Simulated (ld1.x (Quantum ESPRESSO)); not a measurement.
**A TM potential for K, from input to tests**

Task: generate the file, and judge it by its errors in other configurations, its logarithmic derivatives, its ghosts and its cutoff.

Program: ld1.x (Quantum ESPRESSO) 7.5. Reference atom: LDA (PW92), scalar-relativistic, spherical and spin-unpolarised. All values are calculated.

### 1 The design

Typed settings, in words:

```json
{"element": "potassium (K, Z = 19)", "type": "norm-conserving Troullier–Martins (Kleinman–Bylander form)", "frozen core": "[Ar]", "valence charge": "1", "reference configuration": "4s1 4p0", "partial waves": "4s (bound): rc 2.75 bohr; 4p (bound, empty): rc 4.05 bohr; 3d channel at 0.45 Ry: rc 4.25 bohr", "local potential": "the d channel", "core correction": "not asked for"}
```

The nodes and maxima of the atom's own shells, from an earlier all-electron run, set the scale for the radii.

All-electron outer shells of the reference configuration (LDA (PW92), scalar-relativistic, ld1.x):

```
shell  level (eV)  outermost node (bohr)  outermost maximum (bohr)
   3s      -35.18                   0.48                      1.07
   3p      -18.84                   0.45                      1.15
   4s       -2.43                   1.59                      4.03
   4p       -0.84                   1.88                      5.71
```

### 2 Generation

Contents of K.in:

```
 &input
   title='K', zed=19., rel=1, dft='PW', iswitch=3,
   config='[Ar] 3d-2 4s1 4p0',
   nld=3, rlderiv=4.60, eminld=-2.0, emaxld=5.0, deld=0.02
 /
 &inputp
   pseudotype=2, tm=.true., lloc=2,
   nlcc=.false.,
   file_pseudopw='K.UPF', file_wfcaegen='ae.wfc', file_wfcncgen='nc.wfc', file_beta='beta', file_chi='chi'
 /
3
4S  1  0   1.00   0.00  2.75  2.75  0.0
4P  2  1   0.00   0.00  4.05  4.05  0.0
3D  3  2  -2.00   0.45  4.25  4.25  0.0
 &test
   configts(1)='4s1 4p0'
 /
```

The run is started by

```console
$ ld1.x < K.in > K.out
```

What the program wrote to K.out (without the banner and most projector matrices):

```text
     Program LD1 v.7.5
     --------------------------- All-electron run ----------------------------

     K
     scalar relativistic calculation

     atomic number is 19.00
     dft =PW   lsd =0 sic =0 latt =0  beta=0.20 tr2=1.0E-14
     Exchange-correlation= PW
                           (   1   4   0   0   0   0   0)
     mesh =1165 r(mesh) = 100.03909 a.u. xmin = -7.00 dx = 0.01250
     1 Ry =  13.60569312 eV, c = 137.03599908

     n l     nl                  e(Ry)          e(Ha)          e(eV)
     1 0     1S 1( 2.00)      -258.0927      -129.0463     -3511.5295
     2 0     2S 1( 2.00)       -25.8901       -12.9451      -352.2531
     2 1     2P 1( 6.00)       -20.5812       -10.2906      -280.0220
     3 0     3S 1( 2.00)        -2.5858        -1.2929       -35.1818
     3 1     3P 1( 6.00)        -1.3846        -0.6923       -18.8389
     4 0     4S 1( 1.00)        -0.1784        -0.0892        -2.4278
     4 1     4P 1( 0.00)        -0.0616        -0.0308        -0.8384

     final scf error:  2.6E-15 reached in  26 iterations

     Etot =   -1201.117112 Ry,    -600.558556 Ha,  -16342.030826 eV

     Ekin =    1207.502420 Ry,     603.751210 Ha,   16428.907366 eV
     Encl =   -2861.565383 Ry,   -1430.782691 Ha,  -38933.580447 eV
     Eh   =     516.511004 Ry,     258.255502 Ha,    7027.490213 eV
     Exc  =     -63.565153 Ry,     -31.782576 Ha,    -864.847958 eV

     normalization and overlap integrals

     s(1S/1S) =  1.000000  <r> =   0.0812  <r2> =    0.0089  r(max) =   0.0533
     s(2S/2S) =  1.000000  <r> =   0.3890  <r2> =    0.1795  r(max) =   0.3184
     s(2P/2P) =  1.000000  <r> =   0.3512  <r2> =    0.1530  r(max) =   0.2640
     s(3S/3S) =  1.000000  <r> =   1.2705  <r2> =    1.8732  r(max) =   1.0704
     s(3P/3P) =  1.000000  <r> =   1.4378  <r2> =    2.4654  r(max) =   1.1538
     s(4S/4S) =  1.000000  <r> =   4.9020  <r2> =   27.8046  r(max) =   4.0272
     s(4P/4P) =  1.000000  <r> =   6.9464  <r2> =   56.1499  r(max) =   5.7148

     ------------------------ End of All-electron run ------------------------

     --------------------- Generating NC pseudopotential ---------------------

      Generating local pot.: lloc=2, matching radius rcloc =   4.2500

      Wfc   4S  rcut= 2.733  Using Troullier-Martins method

      Wfc   4P  rcut= 4.078  Using Troullier-Martins method

     ------------------- End of pseudopotential generation -------------------

     [... the all-electron block is printed once more ...]


     Computing logarithmic derivative in   4.59207
     Computing logarithmic derivative in   4.59207
     Computing the partial wave expansion
     R is outside the sphere for l=    0 j= 0.00
     R is outside the sphere for l=    1 j= 0.00
       no projector for channel:   2

     ---------------------- Testing the pseudopotential ----------------------

     K
     scalar relativistic calculation

     atomic number is 19.00   valence charge is  1.00
     dft =PW   lsd =0 sic =0 latt =0  beta=0.20 tr2=1.0E-14
     mesh =1165 r(mesh) = 100.03909 xmin = -7.00 dx = 0.01250

     n l     nl             e AE (Ry)        e PS (Ry)    De AE-PS (Ry)
     1 0     4S   1( 1.00)       -0.17844       -0.17844       -0.00000
     2 1     4P   1( 0.00)       -0.06162       -0.06162       -0.00000

     eps = 1.4E-15  iter =  3

     Etot =   -1201.117112 Ry,    -600.558556 Ha,  -16342.030826 eV
     Etotps =    -0.311241 Ry,      -0.155621 Ha,      -4.234650 eV

     Ekin =       0.105045 Ry,       0.052522 Ha,       1.429209 eV
     Encl =       1.371323 Ry,       0.685661 Ha,      18.657797 eV
     Ehrt =       0.184137 Ry,       0.092068 Ha,       2.505308 eV
     Ecxc =      -0.171740 Ry,      -0.085870 Ha,      -2.336637 eV
     Epseu=      -1.800006 Ry,      -0.900003 Ha,     -24.490327 eV

     ---------------------- End of pseudopotential test ----------------------
```

Run time: 0.88 s. Hardware: 1 thread of Neoverse-V1, shared host. (Generation and the later configuration tests together.)

All-electron and pseudo partial waves u(r) = r·R(r), from the program's wave files:

```tsv
r (bohr)	4p AE	4p PS
0.213	0.0765	0.0014
0.425	0.0085	0.0055
0.638	-0.0810	0.0122
0.850	-0.1304	0.0216
1.062	-0.1389	0.0333
1.275	-0.1190	0.0474
1.488	-0.0827	0.0636
1.700	-0.0387	0.0816
1.912	0.0080	0.1015
2.125	0.0547	0.1232
2.338	0.0993	0.1464
2.550	0.1409	0.1709
2.762	0.1791	0.1965
2.975	0.2142	0.2229
3.188	0.2458	0.2495
3.400	0.2740	0.2752
3.613	0.2992	0.2994
3.825	0.3213	0.3213
4.038	0.3404	0.3404
4.250	0.3568	0.3568
4.462	0.3704	0.3704
4.675	0.3816	0.3816
4.888	0.3903	0.3903
5.100	0.3968	0.3968
5.313	0.4011	0.4011
5.525	0.4035	0.4035
```

### 3 Transferability test

Contents of K.test.in:

```
 &input
   title='K', zed=19., rel=1, dft='PW', iswitch=2,
   config='[Ar] 3d-2 4s1 4p0'
 /
 &test
   file_pseudo='K.UPF', nconf=5,
   configts(1)='4s1 4p0',
   configts(2)='4s0.5 4p0',
   configts(3)='4s0 4p1',
   configts(4)='4s1 4p0', lsdts(4)=1,
   configts(5)='4s0.5 4p0', lsdts(5)=1
 /
```

The run is started by

```console
$ ld1.x < K.test.in > K.test.out
```

K.test.out, the pseudopotential blocks:

```text
     ---------------------- Testing the pseudopotential ----------------------

     K
     scalar relativistic calculation

     atomic number is 19.00   valence charge is  1.00
     dft =PW   lsd =0 sic =0 latt =0  beta=0.20 tr2=1.0E-14
     mesh =1165 r(mesh) = 100.03909 xmin = -7.00 dx = 0.01250

     n l     nl             e AE (Ry)        e PS (Ry)    De AE-PS (Ry)
     1 0     4S   1( 1.00)       -0.17844       -0.17844       -0.00000
     2 1     4P   1( 0.00)       -0.06162       -0.06162       -0.00000

     eps = 2.5E-15  iter =  3

     Etot =   -1201.117112 Ry,    -600.558556 Ha,  -16342.030826 eV
     Etotps =    -0.311241 Ry,      -0.155621 Ha,      -4.234650 eV

     Ekin =       0.105045 Ry,       0.052522 Ha,       1.429209 eV
     Encl =       1.371323 Ry,       0.685661 Ha,      18.657797 eV
     Ehrt =       0.184137 Ry,       0.092068 Ha,       2.505308 eV
     Ecxc =      -0.171740 Ry,      -0.085870 Ha,      -2.336637 eV
     Epseu=      -1.800006 Ry,      -0.900003 Ha,     -24.490327 eV

     ---------------------- End of pseudopotential test ----------------------

     ---------------------- Testing the pseudopotential ----------------------

     K
     scalar relativistic calculation

     atomic number is 19.00   valence charge is  1.00
     dft =PW   lsd =0 sic =0 latt =0  beta=0.20 tr2=1.0E-14
     mesh =1165 r(mesh) = 100.03909 xmin = -7.00 dx = 0.01250

     n l     nl             e AE (Ry)        e PS (Ry)    De AE-PS (Ry)
     1 0     4S   1( 0.50)       -0.32535       -0.31941       -0.00594  !
     2 1     4P   1( 0.00)       -0.18111       -0.17991       -0.00119

     eps = 7.3E-16  iter =  7

     Etot =   -1200.991547 Ry,    -600.495774 Ha,  -16340.322436 eV
     Etotps =    -0.186681 Ry,      -0.093341 Ha,      -2.539929 eV
     dEtot_ae =       0.125564 Ry
     dEtot_ps =       0.124560 Ry,   Delta E=       0.001005 Ry

     Ekin =       0.061697 Ry,       0.030849 Ha,       0.839433 eV
     Encl =       0.814848 Ry,       0.407424 Ha,      11.086566 eV
     Ehrt =       0.049246 Ry,       0.024623 Ha,       0.670022 eV
     Ecxc =      -0.074467 Ry,      -0.037234 Ha,      -1.013178 eV
     Epseu=      -1.038005 Ry,      -0.519002 Ha,     -14.122772 eV

     ---------------------- End of pseudopotential test ----------------------

     ---------------------- Testing the pseudopotential ----------------------

     K
     scalar relativistic calculation

     atomic number is 19.00   valence charge is  1.00
     dft =PW   lsd =0 sic =0 latt =0  beta=0.20 tr2=1.0E-14
     mesh =1165 r(mesh) = 100.03909 xmin = -7.00 dx = 0.01250

     n l     nl             e AE (Ry)        e PS (Ry)    De AE-PS (Ry)
     1 0     4S   1( 0.00)       -0.22710       -0.21544       -0.01166  !
     2 1     4P   1( 1.00)       -0.10363       -0.10222       -0.00141

     eps = 2.8E-15  iter =  7

     Etot =   -1200.997436 Ry,    -600.498718 Ha,  -16340.402557 eV
     Etotps =    -0.195416 Ry,      -0.097708 Ha,      -2.658768 eV
     dEtot_ae =       0.119676 Ry
     dEtot_ps =       0.115825 Ry,   Delta E=       0.003850 Ry

     Ekin =       0.120455 Ry,       0.060228 Ha,       1.638879 eV
     Encl =       0.261077 Ry,       0.130539 Ha,       3.552138 eV
     Ehrt =       0.131179 Ry,       0.065590 Ha,       1.784784 eV
     Ecxc =      -0.126808 Ry,      -0.063404 Ha,      -1.725307 eV
     Epseu=      -0.581320 Ry,      -0.290660 Ha,      -7.909262 eV

     ---------------------- End of pseudopotential test ----------------------

     ---------------------- Testing the pseudopotential ----------------------

     K
     scalar relativistic calculation

     atomic number is 19.00   valence charge is  1.00
     dft =PW   lsd =1 sic =0 latt =0  beta=0.20 tr2=1.0E-14
     mesh =1165 r(mesh) = 100.03909 xmin = -7.00 dx = 0.01250

     n l     nl             e AE (Ry)        e PS (Ry)    De AE-PS (Ry)
     1 0     4S   1( 1.00)       -0.19305       -0.19542        0.00236
     2 1     4P   1( 0.00)       -0.07092       -0.07081       -0.00011
     1 0     4S   2( 0.00)       -0.14644       -0.12168       -0.02476  !
     2 1     4P   2( 0.00)       -0.03811       -0.02893       -0.00918  !

     eps = 9.3E-15  iter = 10

     Etot =   -1201.127771 Ry,    -600.563885 Ha,  -16342.175853 eV
     Etotps =    -0.324710 Ry,      -0.162355 Ha,      -4.417905 eV
     dEtot_ae =      -0.010659 Ry
     dEtot_ps =      -0.013469 Ry,   Delta E=       0.002810 Ry

     Ekin =       0.111935 Ry,       0.055967 Ha,       1.522949 eV
     Encl =       1.461108 Ry,       0.730554 Ha,      19.879384 eV
     Ehrt =       0.188793 Ry,       0.094396 Ha,       2.568655 eV
     Ecxc =      -0.189677 Ry,      -0.094838 Ha,      -2.580681 eV
     Epseu=      -1.896869 Ry,      -0.948434 Ha,     -25.808212 eV

     ---------------------- End of pseudopotential test ----------------------

     ---------------------- Testing the pseudopotential ----------------------

     K
     scalar relativistic calculation

     atomic number is 19.00   valence charge is  1.00
     dft =PW   lsd =1 sic =0 latt =0  beta=0.20 tr2=1.0E-14
     mesh =1165 r(mesh) = 100.03909 xmin = -7.00 dx = 0.01250

     n l     nl             e AE (Ry)        e PS (Ry)    De AE-PS (Ry)
     1 0     4S   1( 0.50)       -0.33730       -0.33447       -0.00283
     2 1     4P   1( 0.00)       -0.19004       -0.18956       -0.00048
     1 0     4S   2( 0.00)       -0.30504       -0.27649       -0.02855  !
     2 1     4P   2( 0.00)       -0.16394       -0.15114       -0.01280  !

     eps = 5.0E-15  iter =  7

     Etot =   -1200.995359 Ry,    -600.497680 Ha,  -16340.374298 eV
     Etotps =    -0.191901 Ry,      -0.095950 Ha,      -2.610942 eV
     dEtot_ae =       0.121753 Ry
     dEtot_ps =       0.119340 Ry,   Delta E=       0.002412 Ry

     Ekin =       0.064191 Ry,       0.032095 Ha,       0.873358 eV
     Encl =       0.846556 Ry,       0.423278 Ha,      11.517975 eV
     Ehrt =       0.049987 Ry,       0.024994 Ha,       0.680115 eV
     Ecxc =      -0.080847 Ry,      -0.040423 Ha,      -1.099973 eV
     Epseu=      -1.071788 Ry,      -0.535894 Ha,     -14.582416 eV

     ---------------------- End of pseudopotential test ----------------------
```

Energies count from the reference configuration 4s1 4p0; the error is all-electron less pseudo. Spin-polarised rows fill open shells by Hund's rule and count from the unpolarised reference.

| valence configuration | charge | ΔE all-electron (eV) | error AE − PS (meV) |
| --- | --- | --- | --- |
| 4s0.5 4p0 | +0.5 | 1.708 | +14 |
| 4s0 4p1 | 0 | 1.628 | +52 |
| 4s1 4p0 (spin-polarised) | 0 | -0.145 | +38 |
| 4s0.5 4p0 (spin-polarised) | +0.5 | 1.657 | +33 |

### 4 Does it scatter like the atom?

Taken from the files of the generation run. The phase is arctan(r·u′/u) with u = r·R, unwrapped, with energies in Ry. A pole is an energy at which the radial function vanishes at the test radius. The pseudo phase is shifted by a multiple of π to meet the all-electron one at the reference energy. Levels narrower than the energy grid can be missing from the poles. The last column is the largest difference on the grid between −1 and +1 Ry.

| channel | radius (bohr) | reference (Ry) | poles AE | poles PS | window around the reference with phases within 0.05 rad (Ry) | largest difference near zero (rad) |
| --- | --- | --- | --- | --- | --- | --- |
| s | 4.59 | -0.18 | 0.34, 2.85 | 0.47, 1.13 | below 0.4 | 0.109 |
| p | 4.59 | -0.06 | -1.39, 0.76, 3.34 | 0.99 | -1.4 to 0.7 | 0.064 |
| d | 4.59 | 0.45 | 0.26, 1.60, 4.09 | none | 0.4 to 0.5 | 3.083 |

Phases (rad) along the scan:

```tsv
E (Ry)	d AE	d PS	p AE	p PS
-2.00	1.418	-1.710	1.408	-1.729
-1.52	1.396	-1.723	1.373	-1.754
-1.04	1.360	-1.740	-1.800	-1.798
-0.56	1.287	-1.764	-1.906	-1.901
-0.08	0.913	-1.797	-2.496	-2.496
0.40	-1.790	-1.850	-4.501	-4.462
0.88	-4.006	-1.945	-4.753	-4.689
1.36	-4.634	-2.161	-4.923	-4.769
1.84	-4.775	-2.851	-5.875	-4.826
2.32	-4.962	-3.967	-7.608	-4.889
2.80	-7.003	-4.361	-7.778	-4.992
3.28	-7.709	-4.505	-7.847	-5.250
3.76	-7.813	-4.578	-7.901	-6.385
4.24	-7.870	-4.622	-7.970	-7.398
4.72	-7.927	-4.652	-8.156	-7.627
```

### 5 Cutoff and ghost test in a Bessel basis

This step uses the generator's waves and projectors in a separate script. Basis: spherical Bessel functions vanishing at 20 bohr, q² up to the cutoff; potential fixed at the reference.

All-electron valence levels (Ry): 4s -0.1784, 4p -0.0616. The lowest levels of each channel (Ry) by cutoff; the last column sums, over occupied levels, occupation times the distance from the level at 400 Ry. A positive value at high cutoff is not a bound level.

```tsv
cutoff (Ry)	s #1	s #2	p #1	p #2	d #1	f #1	Σ f·Δε (mRy)
6	-8.1910	-0.1701	-0.0611	0.0521	0.0352	0.0881	7.8
8	-9.8105	-0.1764	-0.4572	-0.0610	0.0351	0.0881	1.6
10	-10.5503	-0.1774	-1.9569	-0.0611	0.0351	0.0881	0.5
12	-10.9957	-0.1776	-3.1613	-0.0611	0.0351	0.0881	0.4
15	-11.1991	-0.1776	-4.3691	-0.0611	0.0350	0.0881	0.4
400	-11.3339	-0.1780	-5.2741	-0.0611	0.0350	0.0881	0.0
```

The sum stays within 10 mRy from 6 Ry or less and within 1 mRy from 10 Ry. The sum leaves out empty levels, which can need more. Ghost test: ghost states, bound below the all-electron valence or empty levels of the same l: s at -154.2 eV, p at -71.8 eV.

### 6 Summary of results

| quantity | value |
| --- | --- |
| cutoffs for 10 and 1 mRy, occupied levels | 6 Ry or less and 10 Ry |
| bound ghosts | s at -154.21 eV, p at -71.76 eV |
| largest test error (AE − PS), unpolarised tests | +52 meV, for 4s0 4p1 |
| largest phase difference near zero energy, channels read | 3.083 rad |

**Reading.** A bound ghost (s, p) makes it unfit for use: electrons can fall into a state that the atom doesn't have. By total energies transferability is fair: the largest error is 52 meV on 1.6 eV, for 4s0 4p1. By its cutoff, 6 Ry or less for the looser tolerance, it is soft on the atom at that tolerance. Of the channels read, d scatters worst near zero energy, by up to 3.08 rad. A step near π is an extra or missing state, not a misfit of shape. In the s channel the atom's pole at 2.85 Ry sits lower, at 1.13 Ry, in the pseudo curve. All of this concerns the isolated atom, not yet a solid.
